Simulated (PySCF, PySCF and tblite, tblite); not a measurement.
# C8H14: conformers and averaged spectra, part 2 of 4

PySCF and tblite. Atoms count from 0. The steps go on from the part before.

## 7. Single-point energy, conformer 2: B3LYP/def2-SVP in chloroform

What the job is given:

```
{"job": {"xc": "B3LYP", "basis": "def2-SVP", "solvent": "chloroform", "kind": "sp"}, "charge": 0, "multiplicity": 1}
C      3.007125    -0.125282    -0.495339
C      2.110325    -0.599548     0.348676
C      0.692128    -0.139050     0.520545
C     -0.262130    -1.302672     0.215497
C     -1.711691    -0.896821     0.461823
C     -2.077970     0.319369    -0.382506
C     -1.131976     1.477229    -0.080715
C      0.315535     1.067342    -0.337531
H      2.802518     0.689210    -1.168144
H      4.002074    -0.535576    -0.544810
H      2.381299    -1.423442     0.999097
H      0.560726     0.133357     1.576838
H     -0.136869    -1.596999    -0.829311
H     -0.006786    -2.163242     0.838006
H     -1.846249    -0.656698     1.519429
H     -2.374305    -1.731368     0.221823
H     -3.109380     0.616605    -0.180955
H     -2.005129     0.059608    -1.441202
H     -1.246040     1.775057     0.964584
H     -1.387776     2.338242    -0.702310
H      0.433132     0.810953    -1.392444
H      0.981028     1.903112    -0.111901
```

The program printed:

```text
coarse grid: 17368 points
cycle   1  E = -312.9081093320  dE =  7.745e-01  |g| = 4.843e-01  |ddm| = 4.847e+00
cycle   2  E = -312.8875367490  dE =  2.057e-02  |g| = 5.741e-01  |ddm| = 1.272e+00
cycle   3  E = -312.9773520190  dE = -8.982e-02  |g| = 5.403e-02  |ddm| = 6.945e-01
cycle   4  E = -312.9779211655  dE = -5.691e-04  |g| = 2.292e-02  |ddm| = 9.673e-02
cycle   5  E = -312.9780511867  dE = -1.300e-04  |g| = 5.915e-03  |ddm| = 2.998e-02
cycle   6  E = -312.9780596352  dE = -8.449e-06  |g| = 1.944e-03  |ddm| = 8.289e-03
final grid: 164872 points
cycle   7  E = -313.0459346004  dE = -6.738e-05  |g| = 7.448e-03  |ddm| = 5.945e-02
cycle   8  E = -313.0459240221  dE =  1.058e-05  |g| = 9.895e-03  |ddm| = 1.775e-02
cycle   9  E = -313.0459492572  dE = -2.524e-05  |g| = 1.012e-03  |ddm| = 9.976e-03
cycle  10  E = -313.0459495021  dE = -2.449e-07  |g| = 3.229e-04  |ddm| = 1.336e-03
cycle  11  E = -313.0459495278  dE = -2.571e-08  |g| = 8.614e-05  |ddm| = 4.470e-04
cycle  12  E = -313.0459495296  dE = -1.740e-09  |g| = 2.681e-05  |ddm| = 1.190e-04
cycle  13  E = -313.0459495298  dE = -1.911e-10  |g| = 1.795e-06  |ddm| = 3.266e-05
converged SCF energy = -313.0459495298
```

Run time: 12 s. Hardware: 1 thread of Arm Neoverse V2, shared host; peak memory 0.82 GiB.

Key values: HOMO -7.02 eV, LUMO 0.56 eV; dipole 0.57 D.

## 8. Shieldings, conformer 3: wB97X-D/pcSseg-1 in chloroform

What the job is given:

```
{"job": {"xc": "wB97X-D", "basis": "pcSseg-1", "solvent": "chloroform", "kind": "nmr", "pop": false}, "charge": 0, "multiplicity": 1}
C      2.912487    -0.326421     0.782792
C      1.598170    -0.232473     0.712033
C      0.846873     0.058819    -0.551702
C      0.052091     1.369265    -0.446066
C     -1.149524     1.250941     0.486867
C     -2.064338     0.115619     0.039593
C     -1.294611    -1.200627     0.008345
C     -0.093927    -1.096172    -0.927494
H      3.538410    -0.195146    -0.085452
H      3.423682    -0.537319     1.707170
H      1.003101    -0.370040     1.603475
H      1.582499     0.172433    -1.356922
H      0.715262     2.165512    -0.099996
H     -0.302403     1.640007    -1.444031
H     -1.700663     2.194312     0.488030
H     -0.812110     1.066542     1.508278
H     -2.449152     0.333390    -0.959976
H     -2.918090     0.033976     0.716020
H     -1.949095    -2.006656    -0.331900
H     -0.960914    -1.452176     1.016585
H      0.466704    -2.033882    -0.920557
H     -0.454864    -0.930521    -1.945942
```

The program printed:

```text
coarse grid: 17368 points
cycle   1  E = -313.0398602028  dE =  1.301e+00  |g| = 2.931e-01  |ddm| = 4.030e+00
cycle   2  E = -313.0587230912  dE = -1.886e-02  |g| = 1.798e-01  |ddm| = 4.264e-01
cycle   3  E = -313.0666673896  dE = -7.944e-03  |g| = 3.622e-02  |ddm| = 1.688e-01
cycle   4  E = -313.0670103169  dE = -3.429e-04  |g| = 1.162e-02  |ddm| = 4.583e-02
cycle   5  E = -313.0670426695  dE = -3.235e-05  |g| = 2.700e-03  |ddm| = 1.332e-02
cycle   6  E = -313.0670446381  dE = -1.969e-06  |g| = 7.948e-04  |ddm| = 3.193e-03
final grid: 164872 points
cycle   7  E = -313.1243009515  dE = -2.533e-04  |g| = 4.405e-03  |ddm| = 6.061e-02
cycle   8  E = -313.1243058288  dE = -4.877e-06  |g| = 3.002e-03  |ddm| = 1.243e-02
cycle   9  E = -313.1243078821  dE = -2.053e-06  |g| = 5.545e-04  |ddm| = 2.723e-03
cycle  10  E = -313.1243079955  dE = -1.133e-07  |g| = 1.372e-04  |ddm| = 1.495e-03
cycle  11  E = -313.1243080007  dE = -5.243e-09  |g| = 3.933e-05  |ddm| = 2.038e-04
cycle  12  E = -313.1243080013  dE = -5.621e-10  |g| = 1.099e-05  |ddm| = 9.357e-05
converged SCF energy = -313.1243080013

GIAO shielding tensors (ppm)
atom      isotropic    diamagn.    paramagn.     s11        s22        s33       span
  0 C       67.192     252.617    -185.425    -43.387     87.638    157.326    200.713
  1 C       34.560     257.988    -223.428   -100.536     37.297    166.920    267.457
  2 C      144.074     245.616    -101.542    131.549    140.943    159.729     28.180
  3 C      152.210     246.958     -94.748    146.065    150.317    160.250     14.185
  4 C      162.778     247.261     -84.482    155.441    162.408    170.487     15.046
  5 C      157.380     247.354     -89.974    152.925    157.287    161.927      9.002
  6 C      162.778     247.256     -84.477    155.436    162.419    170.480     15.044
  7 C      152.160     246.961     -94.801    145.966    150.284    160.231     14.265
  8 H       26.381      31.167      -4.786     22.849     25.410     30.884      8.035
  9 H       26.527      29.154      -2.628     23.527     25.135     30.917      7.390
 10 H       24.910      32.999      -8.089     20.717     23.589     30.423      9.706
 11 H       29.510      33.818      -4.308     26.480     27.393     34.658      8.179
 12 H       30.274      31.174      -0.900     25.813     28.862     36.148     10.336
 13 H       30.249      31.749      -1.500     26.266     28.519     35.960      9.694
 14 H       30.303      29.508       0.795     25.282     27.979     37.647     12.365
 15 H       30.273      31.398      -1.126     26.801     28.600     35.417      8.616
 16 H       30.614      30.560       0.055     27.135     28.338     36.370      9.235
 17 H       30.043      29.225       0.818     25.402     27.685     37.042     11.640
 18 H       30.303      29.510       0.794     25.282     27.979     37.649     12.367
 19 H       30.273      31.399      -1.126     26.801     28.603     35.414      8.614
 20 H       30.273      31.180      -0.907     25.812     28.864     36.144     10.331
 21 H       30.248      31.753      -1.505     26.269     28.518     35.957      9.688
```

Run time: 36 s. Hardware: 1 thread of Arm Neoverse V2, shared host; peak memory 1.2 GiB.

Key values: HOMO -9.20 eV, LUMO 2.30 eV; dipole 0.51 D.

## 9. Single-point energy, conformer 3: B3LYP/def2-SVP in chloroform

The job, as its differences from that of step 8:

```diff
@@ -1,2 +1,2 @@
-{"job": {"xc": "wB97X-D", "basis": "pcSseg-1", "solvent": "chloroform", "kind": "nmr", "pop": false}, "charge": 0, "multiplicity": 1}
+{"job": {"xc": "B3LYP", "basis": "def2-SVP", "solvent": "chloroform", "kind": "sp"}, "charge": 0, "multiplicity": 1}
 C      2.912487    -0.326421     0.782792
```

The program printed:

```text
coarse grid: 17368 points
cycle   1  E = -312.9068249685  dE =  7.690e-01  |g| = 4.818e-01  |ddm| = 4.759e+00
cycle   2  E = -312.8864252771  dE =  2.040e-02  |g| = 5.711e-01  |ddm| = 1.248e+00
cycle   3  E = -312.9752192577  dE = -8.879e-02  |g| = 6.403e-02  |ddm| = 6.999e-01
cycle   4  E = -312.9759402586  dE = -7.210e-04  |g| = 3.191e-02  |ddm| = 1.145e-01
cycle   5  E = -312.9761735409  dE = -2.333e-04  |g| = 1.181e-02  |ddm| = 3.815e-02
cycle   6  E = -312.9762077692  dE = -3.423e-05  |g| = 2.861e-03  |ddm| = 1.283e-02
cycle   7  E = -312.9762099344  dE = -2.165e-06  |g| = 1.776e-04  |ddm| = 3.269e-03
final grid: 164872 points
cycle   8  E = -313.0435532327  dE = -7.768e-05  |g| = 6.576e-03  |ddm| = 6.100e-02
cycle   9  E = -313.0435476566  dE =  5.576e-06  |g| = 8.070e-03  |ddm| = 1.638e-02
cycle  10  E = -313.0435650485  dE = -1.739e-05  |g| = 8.903e-04  |ddm| = 9.444e-03
cycle  11  E = -313.0435652234  dE = -1.749e-07  |g| = 3.314e-04  |ddm| = 1.316e-03
cycle  12  E = -313.0435652500  dE = -2.659e-08  |g| = 9.842e-05  |ddm| = 3.598e-04
cycle  13  E = -313.0435652523  dE = -2.303e-09  |g| = 2.657e-05  |ddm| = 1.183e-04
cycle  14  E = -313.0435652525  dE = -1.874e-10  |g| = 1.962e-06  |ddm| = 3.320e-05
converged SCF energy = -313.0435652525
```

It took 12 s on 1 thread of Arm Neoverse V2, shared host; peak memory 0.8 GiB.

This run: HOMO -7.00 eV, LUMO 0.44 eV; dipole 0.50 D.

## 10. Shieldings, conformer 4: wB97X-D/pcSseg-1 in chloroform

What the job is given:

```
{"job": {"xc": "wB97X-D", "basis": "pcSseg-1", "solvent": "chloroform", "kind": "nmr", "pop": false}, "charge": 0, "multiplicity": 1}
C      2.479011     0.273446    -0.796509
C      1.796909     0.249566     0.333153
C      0.666811    -0.671620     0.700727
C     -0.041037    -1.317655    -0.493603
C     -0.803598    -0.283748    -1.317516
C     -1.814500     0.454200    -0.445772
C     -1.106738     1.114980     0.732495
C     -0.366943     0.068312     1.559576
H      2.270276    -0.385076    -1.622235
H      3.292607     0.964110    -0.944847
H      2.073789     0.935679     1.125655
H      1.103956    -1.472422     1.315446
H      0.681831    -1.842131    -1.120142
H     -0.746845    -2.061846    -0.115605
H     -1.315863    -0.779241    -2.145589
H     -0.101143     0.437576    -1.738302
H     -2.558759    -0.253342    -0.071198
H     -2.338017     1.207820    -1.038143
H     -1.832391     1.638250     1.359385
H     -0.391252     1.850569     0.357567
H      0.127990     0.544560     2.409172
H     -1.086505    -0.652601     1.955436
```

The program printed:

```text
coarse grid: 17368 points
cycle   1  E = -313.0397337171  dE =  1.315e+00  |g| = 3.017e-01  |ddm| = 4.052e+00
cycle   2  E = -313.0581402536  dE = -1.841e-02  |g| = 1.978e-01  |ddm| = 4.476e-01
cycle   3  E = -313.0676211122  dE = -9.481e-03  |g| = 3.695e-02  |ddm| = 1.798e-01
cycle   4  E = -313.0679805087  dE = -3.594e-04  |g| = 1.005e-02  |ddm| = 4.670e-02
cycle   5  E = -313.0680052433  dE = -2.473e-05  |g| = 2.326e-03  |ddm| = 1.099e-02
cycle   6  E = -313.0680068087  dE = -1.565e-06  |g| = 5.560e-04  |ddm| = 3.101e-03
final grid: 164872 points
cycle   7  E = -313.1230122321  dE = -3.388e-04  |g| = 4.440e-03  |ddm| = 5.727e-02
cycle   8  E = -313.1230177359  dE = -5.504e-06  |g| = 2.240e-03  |ddm| = 1.082e-02
cycle   9  E = -313.1230187840  dE = -1.048e-06  |g| = 8.348e-04  |ddm| = 2.555e-03
cycle  10  E = -313.1230189883  dE = -2.044e-07  |g| = 1.189e-04  |ddm| = 1.298e-03
cycle  11  E = -313.1230189930  dE = -4.663e-09  |g| = 4.887e-05  |ddm| = 2.597e-04
cycle  12  E = -313.1230189938  dE = -8.099e-10  |g| = 9.605e-06  |ddm| = 8.872e-05
converged SCF energy = -313.1230189938

GIAO shielding tensors (ppm)
atom      isotropic    diamagn.    paramagn.     s11        s22        s33       span
  0 C       65.235     254.884    -189.649    -54.027     77.890    171.842    225.869
  1 C       33.973     256.761    -222.788    -89.206     44.512    146.614    235.820
  2 C      149.067     246.809     -97.742    137.609    152.775    156.816     19.207
  3 C      158.714     248.104     -89.390    151.174    159.702    165.265     14.091
  4 C      164.271     247.332     -83.061    156.388    163.270    173.154     16.766
  5 C      156.778     247.500     -90.722    152.744    157.612    159.978      7.235
  6 C      161.920     247.446     -85.525    157.106    161.664    166.990      9.884
  7 C      151.190     248.679     -97.489    140.427    152.458    160.685     20.258
  8 H       26.339      32.575      -6.236     22.634     24.896     31.485      8.851
  9 H       26.161      28.874      -2.713     23.163     25.218     30.102      6.939
 10 H       25.687      31.997      -6.310     22.851     24.882     29.328      6.477
 11 H       29.348      31.287      -1.938     25.749     26.289     36.007     10.258
 12 H       29.714      32.127      -2.412     25.908     27.301     35.934     10.025
 13 H       30.371      31.866      -1.495     26.876     28.031     36.206      9.330
 14 H       30.516      30.259       0.257     25.287     28.311     37.950     12.663
 15 H       30.096      32.397      -2.301     25.803     29.946     34.538      8.735
 16 H       30.660      30.898      -0.239     26.952     28.540     36.487      9.536
 17 H       30.184      29.737       0.447     25.396     27.880     37.276     11.880
 18 H       30.386      29.752       0.634     25.222     28.069     37.867     12.646
 19 H       30.507      31.641      -1.134     27.132     29.438     34.950      7.818
 20 H       30.123      31.490      -1.367     25.948     27.812     36.609     10.661
 21 H       30.292      31.911      -1.619     27.310     27.751     35.813      8.503
```

It took 36 s on 1 thread of Arm Neoverse V2, shared host; peak memory 1.2 GiB.

This run: HOMO -9.13 eV, LUMO 2.24 eV; dipole 0.43 D.

## 11. Single-point energy, conformer 4: B3LYP/def2-SVP in chloroform

The job, as its differences from that of step 10:

```diff
@@ -1,2 +1,2 @@
-{"job": {"xc": "wB97X-D", "basis": "pcSseg-1", "solvent": "chloroform", "kind": "nmr", "pop": false}, "charge": 0, "multiplicity": 1}
+{"job": {"xc": "B3LYP", "basis": "def2-SVP", "solvent": "chloroform", "kind": "sp"}, "charge": 0, "multiplicity": 1}
 C      2.479011     0.273446    -0.796509
```

The program printed:

```text
coarse grid: 17368 points
cycle   1  E = -312.9029910373  dE =  7.807e-01  |g| = 4.890e-01  |ddm| = 4.835e+00
cycle   2  E = -312.8766196636  dE =  2.637e-02  |g| = 5.980e-01  |ddm| = 1.280e+00
cycle   3  E = -312.9730348826  dE = -9.642e-02  |g| = 5.778e-02  |ddm| = 7.300e-01
cycle   4  E = -312.9736585925  dE = -6.237e-04  |g| = 2.514e-02  |ddm| = 1.079e-01
cycle   5  E = -312.9737903503  dE = -1.318e-04  |g| = 1.151e-02  |ddm| = 3.482e-02
cycle   6  E = -312.9738236167  dE = -3.327e-05  |g| = 2.841e-03  |ddm| = 1.296e-02
cycle   7  E = -312.9738257320  dE = -2.115e-06  |g| = 2.012e-04  |ddm| = 3.166e-03
final grid: 164872 points
cycle   8  E = -313.0420740115  dE = -6.769e-05  |g| = 7.067e-03  |ddm| = 5.217e-02
cycle   9  E = -313.0420668392  dE =  7.172e-06  |g| = 8.850e-03  |ddm| = 1.777e-02
cycle  10  E = -313.0420876619  dE = -2.082e-05  |g| = 7.977e-04  |ddm| = 1.047e-02
cycle  11  E = -313.0420877994  dE = -1.375e-07  |g| = 3.056e-04  |ddm| = 1.287e-03
cycle  12  E = -313.0420878219  dE = -2.251e-08  |g| = 9.444e-05  |ddm| = 3.590e-04
cycle  13  E = -313.0420878240  dE = -2.113e-09  |g| = 2.884e-05  |ddm| = 1.153e-04
cycle  14  E = -313.0420878242  dE = -2.178e-10  |g| = 1.893e-06  |ddm| = 3.599e-05
converged SCF energy = -313.0420878242
```

It took 14 s on 1 thread of Arm Neoverse V2, shared host; peak memory 0.8 GiB.

In short: HOMO -6.94 eV, LUMO 0.38 eV; dipole 0.39 D.

## 12. Couplings, conformer 1: B3LYP/6-31G*+pcJ-1

What the job is given:

```
{"job": {"xc": "B3LYP", "basis": {"default": "6-31G*", "H": "pcJ-1"}, "nuclei": ["H", "F", "P", "Si", "B"], "kind": "j"}, "charge": 0, "multiplicity": 1}
C      3.190084    -0.341457    -0.548982
C      2.129395    -0.214629     0.225426
C      0.722785    -0.077992    -0.269203
C      0.120109     1.252467     0.197061
C     -1.321568     1.392526    -0.281632
C     -2.169705     0.231613     0.228581
C     -1.579811    -1.096908    -0.234409
C     -0.138418    -1.237716     0.244656
H      3.108418    -0.354924    -1.623858
H      4.185108    -0.437093    -0.148059
H      2.239808    -0.204129     1.302701
H      0.723923    -0.099043    -1.364296
H      0.146235     1.295586     1.288685
H      0.723413     2.079135    -0.185297
H     -1.341559     1.402182    -1.374135
H     -1.736375     2.340338     0.068722
H     -3.195453     0.331427    -0.133072
H     -2.196125     0.255041     1.320737
H     -1.605092    -1.143203    -1.325834
H     -2.178929    -1.925633     0.149441
H     -0.117605    -1.243821     1.337186
H      0.280953    -2.184382    -0.103719
```

The program printed:

```text
coarse grid: 17368 points
cycle   1  E = -313.2666421977  dE =  8.303e-01  |g| = 5.387e-01  |ddm| = 3.780e+00
cycle   2  E = -313.2373878620  dE =  2.925e-02  |g| = 6.424e-01  |ddm| = 1.181e+00
cycle   3  E = -313.3493035696  dE = -1.119e-01  |g| = 7.250e-02  |ddm| = 6.920e-01
cycle   4  E = -313.3503338504  dE = -1.030e-03  |g| = 3.207e-02  |ddm| = 1.061e-01
cycle   5  E = -313.3505621369  dE = -2.283e-04  |g| = 1.343e-02  |ddm| = 3.594e-02
cycle   6  E = -313.3506058308  dE = -4.369e-05  |g| = 3.725e-03  |ddm| = 1.374e-02
cycle   7  E = -313.3506094631  dE = -3.632e-06  |g| = 1.924e-04  |ddm| = 3.544e-03
final grid: 164872 points
cycle   8  E = -313.2892107472  dE = -7.387e-05  |g| = 8.255e-03  |ddm| = 3.600e-02
cycle   9  E = -313.2892012985  dE =  9.449e-06  |g| = 1.018e-02  |ddm| = 1.729e-02
cycle  10  E = -313.2892288684  dE = -2.757e-05  |g| = 1.329e-03  |ddm| = 1.064e-02
cycle  11  E = -313.2892292848  dE = -4.164e-07  |g| = 4.335e-04  |ddm| = 1.575e-03
cycle  12  E = -313.2892293292  dE = -4.446e-08  |g| = 1.372e-04  |ddm| = 4.475e-04
cycle  13  E = -313.2892293337  dE = -4.459e-09  |g| = 3.617e-05  |ddm| = 1.492e-04
cycle  14  E = -313.2892293340  dE = -3.445e-10  |g| = 2.285e-06  |ddm| = 3.634e-05
converged SCF energy = -313.2892293340

Indirect spin-spin couplings (Hz)
  i      j    bonds     total        FC       PSO       DSO        SD
  8 H    9 H    2      0.138     0.835     2.803    -3.500         -
  8 H   10 H    3     16.025    17.638     1.635    -3.248         -
  8 H   12 H    5     -0.273     0.089     0.742    -1.104         -
  8 H   15 H    6     -0.228    -0.019     0.507    -0.717         -
  8 H   16 H    7     -0.213    -0.010     0.492    -0.695         -
  8 H   17 H    7     -0.235    -0.003     0.549    -0.781         -
  8 H   19 H    6     -0.228    -0.019     0.507    -0.716         -
  8 H   20 H    5     -0.273     0.088     0.742    -1.104         -
  9 H   10 H    3     11.030    11.556     0.083    -0.609         -
  9 H   11 H    4     -0.636    -0.018     0.907    -1.525         -
  9 H   12 H    5     -0.225     0.038     0.519    -0.782         -
  9 H   14 H    6     -0.238     0.015     0.528    -0.780         -
  9 H   15 H    6     -0.198     0.061     0.590    -0.848         -
  9 H   16 H    7     -0.276    -0.010     0.615    -0.882         -
  9 H   17 H    7     -0.220    -0.003     0.488    -0.706         -
  9 H   18 H    6     -0.238     0.015     0.528    -0.780         -
  9 H   19 H    6     -0.199     0.060     0.590    -0.848         -
  9 H   20 H    5     -0.225     0.038     0.518    -0.782         -
 10 H   11 H    3      8.966     9.897     1.732    -2.663         -
 10 H   12 H    4      0.314    -0.213    -1.046     1.573         -
 10 H   13 H    4     -0.262    -0.192     0.279    -0.349         -
 10 H   15 H    5     -0.196     0.010     0.627    -0.832         -
 10 H   16 H    6     -0.283     0.005     0.753    -1.041         -
 10 H   19 H    5     -0.196     0.011     0.627    -0.834         -
 10 H   20 H    4      0.316    -0.210    -1.044     1.569         -
 10 H   21 H    4     -0.262    -0.191     0.282    -0.353         -
 11 H   12 H    3     10.920    11.731     1.708    -2.519         -
 11 H   13 H    3      3.600     3.507     0.008     0.085         -
 11 H   14 H    4      0.301    -0.261    -1.252     1.814         -
 11 H   15 H    4     -0.675    -0.271     0.954    -1.358         -
 11 H   16 H    5     -0.217     0.075     0.678    -0.970         -
 11 H   17 H    5     -0.401     0.021     0.964    -1.385         -
 11 H   18 H    4      0.301    -0.261    -1.253     1.816         -
 11 H   19 H    4     -0.673    -0.268     0.954    -1.358         -
 11 H   20 H    3     10.925    11.736     1.708    -2.519         -
 11 H   21 H    3      3.599     3.506     0.008     0.085         -
 12 H   13 H    2    -13.367   -13.144     1.603    -1.827         -
 12 H   14 H    3     12.502    13.370     1.747    -2.615         -
 12 H   15 H    3      3.639     3.643     0.114    -0.118         -
 12 H   16 H    4     -0.682    -0.244     1.005    -1.442         -
 12 H   17 H    4      0.212    -0.288    -1.150     1.651         -
 12 H   18 H    5     -0.442     0.005     1.007    -1.453         -
 12 H   19 H    5     -0.217     0.102     0.727    -1.046         -
 12 H   20 H    4      0.298    -0.248    -1.202     1.748         -
 12 H   21 H    4     -0.673    -0.250     1.031    -1.454         -
 13 H   14 H    3      3.536     3.533     0.105    -0.102         -
 13 H   15 H    3      3.728     3.784     0.182    -0.238         -
 13 H   16 H    4      1.073     1.541     1.210    -1.677         -
 13 H   17 H    4     -0.701    -0.268     0.999    -1.432         -
 13 H   18 H    5     -0.236     0.080     0.727    -1.044         -
 13 H   20 H    4     -0.673    -0.250     1.031    -1.454         -
 13 H   21 H    4      1.505     1.991     1.269    -1.755         -
 14 H   15 H    2    -13.500   -13.204     1.748    -2.045         -
 14 H   16 H    3      3.543     3.569     0.164    -0.190         -
 14 H   17 H    3     12.449    13.336     1.792    -2.679         -
 14 H   18 H    4      0.197    -0.286    -1.120     1.604         -
 14 H   19 H    4     -0.707    -0.256     1.027    -1.478         -
 14 H   20 H    5     -0.442     0.005     1.007    -1.453         -
 14 H   21 H    5     -0.236     0.080     0.728    -1.044         -
 15 H   16 H    3      3.636     3.724     0.250    -0.337         -
 15 H   17 H    3      3.542     3.568     0.164    -0.189         -
 15 H   18 H    4     -0.707    -0.256     1.027    -1.478         -
 15 H   19 H    4      1.048     1.529     1.236    -1.717         -
 15 H   20 H    5     -0.217     0.102     0.726    -1.045         -
 16 H   17 H    2    -13.451   -13.147     1.762    -2.066         -
 16 H   18 H    3      3.537     3.563     0.166    -0.191         -
 16 H   19 H    3      3.638     3.726     0.250    -0.338         -
 16 H   20 H    4     -0.681    -0.244     1.005    -1.443         -
 16 H   21 H    4      1.075     1.542     1.210    -1.678         -
 17 H   18 H    3     12.447    13.334     1.792    -2.679         -
 17 H   19 H    3      3.540     3.566     0.164    -0.190         -
 17 H   20 H    4      0.213    -0.289    -1.151     1.652         -
 17 H   21 H    4     -0.702    -0.268     0.999    -1.432         -
 18 H   19 H    2    -13.494   -13.197     1.748    -2.045         -
 18 H   20 H    3     12.498    13.366     1.747    -2.615         -
 18 H   21 H    3      3.533     3.530     0.105    -0.102         -
 19 H   20 H    3      3.634     3.639     0.115    -0.119         -
 19 H   21 H    3      3.734     3.790     0.181    -0.237         -
 20 H   21 H    2    -13.362   -13.138     1.604    -1.827         -
```

It took 53 s on 1 thread of Arm Neoverse V2, shared host; peak memory 1.2 GiB.

Key values: HOMO -6.81 eV, LUMO 0.71 eV; dipole 0.38 D.

(Continued in part 3 of 4.)
